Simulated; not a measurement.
Task: harmonic frequencies at the relaxed geometry of BrNa (charge +1), with the program through its Python package. Give the script and its output. Settings (for the species named): MP2, def2-SVP basis, multiplicity 2.

Contents of `brna.xyz`:
```text
2

Na    0.00000    0.00000    0.00000
Br    0.00000    0.00000    2.79000
```

The script, `freq_brna.py`:
```python
'''Vibrations of BrNa(+).'''

import itertools
import logging
import sys

import dft as az
from ase.data import atomic_numbers, covalent_radii
import numpy as np

logging.basicConfig(stream=sys.stdout, format='%(levelname)s %(message)s')
log = logging.getLogger('dft_job')
log.setLevel(logging.INFO)

mol = az.Crystal.molecule_from_extxyz('brna.xyz')

calculation = (
    mol.calculation()
    .basis(gaussian='def2-SVP')
    .correlation('mp2')
    .charge(1)
    .spin('collinear', total=1)
)
symbols = [site.symbol for site in mol.cartesian_sites]
start = np.array([site.position_ang for site in mol.cartesian_sites], dtype=float)
data = calculation.relax(force_tolerance=0.003).run(threads=1, backend='cpu').report
end = np.array(data['positions_ang'])

# pairs closer than 1.2 times the sum of covalent radii, before or after
radius = [covalent_radii[atomic_numbers[s]] for s in symbols]
span = lambda where, i, j: np.linalg.norm(where[i] - where[j])
bonded = [(i, j) for i, j in itertools.combinations(range(len(symbols)), 2) if min(span(start, i, j), span(end, i, j)) < 1.2 * (radius[i] + radius[j])]
log.info('pair        before    after (A)')
for i, j in bonded:
    print(f'{symbols[i]}{i}-{symbols[j]}{j}'.ljust(10), f'{span(start, i, j):8.4f} {span(end, i, j):8.4f}')

# same settings at the minimum
minimum = az.Crystal.molecule()
for symbol, place in zip(symbols, end):
    minimum = minimum.atom(symbol, place.tolist())
vibrating = (
    minimum.calculation()
    .basis(gaussian='def2-SVP')
    .correlation('mp2')
    .charge(1)
    .spin('collinear', total=1)
    .phonons(temperatures=(298.15, 498.15, 100))
)
vib = vibrating.run(threads=1, backend='cpu').report['vibrations']
sums = vib['harmonic_sums']
modes = [m['omega_inv_cm'] for m in sums['modes_at_gamma'] if m['rigid_motion'] == 'no']
for number, w in enumerate(modes, start=1):
    log.info(f'mode {number:2d} {w:9.1f} 1/cm {w / 8065.544 * 1000:8.2f} meV')
print('imaginary modes:', sum(w < 0 for w in modes), ' zero-point energy:', round(sums['zero_point_energy_ev'], 4), 'eV')
log.info('T (K)   F_vib (eV)   S_vib (meV/K)   C_vib (meV/K)')
for row in zip(sums['temperatures_k'], sums['vibrational_free_energy_ev'], vib['entropy_ev_per_k'], vib['heat_capacity_ev_per_k']):
    log.info(f'{row[0]:6.1f} {row[1]:11.4f} {1000 * row[2]:13.4f} {1000 * row[3]:15.4f}')
```

```console
$ python freq_brna.py
INFO pair        before    after (A)
Na0-Br1      2.7900   3.0093
INFO mode  1     130.6 1/cm    16.20 meV
imaginary modes: 0  zero-point energy: 0.0081 eV
INFO T (K)   F_vib (eV)   S_vib (meV/K)   C_vib (meV/K)
INFO  298.1     -0.0114        0.1273          0.0834
INFO  398.1     -0.0254        0.1517          0.0846
INFO  498.1     -0.0416        0.1707          0.0852
```

Notes:
- The frequencies are harmonic and unscaled, in a modest basis. 
- The species is open-shell (spin multiplicity 2).
- The spin state was assumed, and another may lie lower.
- The whole script took 15 s on 1 thread of Arm Neoverse V2 (shared host), peak memory 0.2 GiB.

(A comment or docstring line of the script was reworded after the run, the code is as it ran; lines on the test bed's own set-up are left out of the output.)
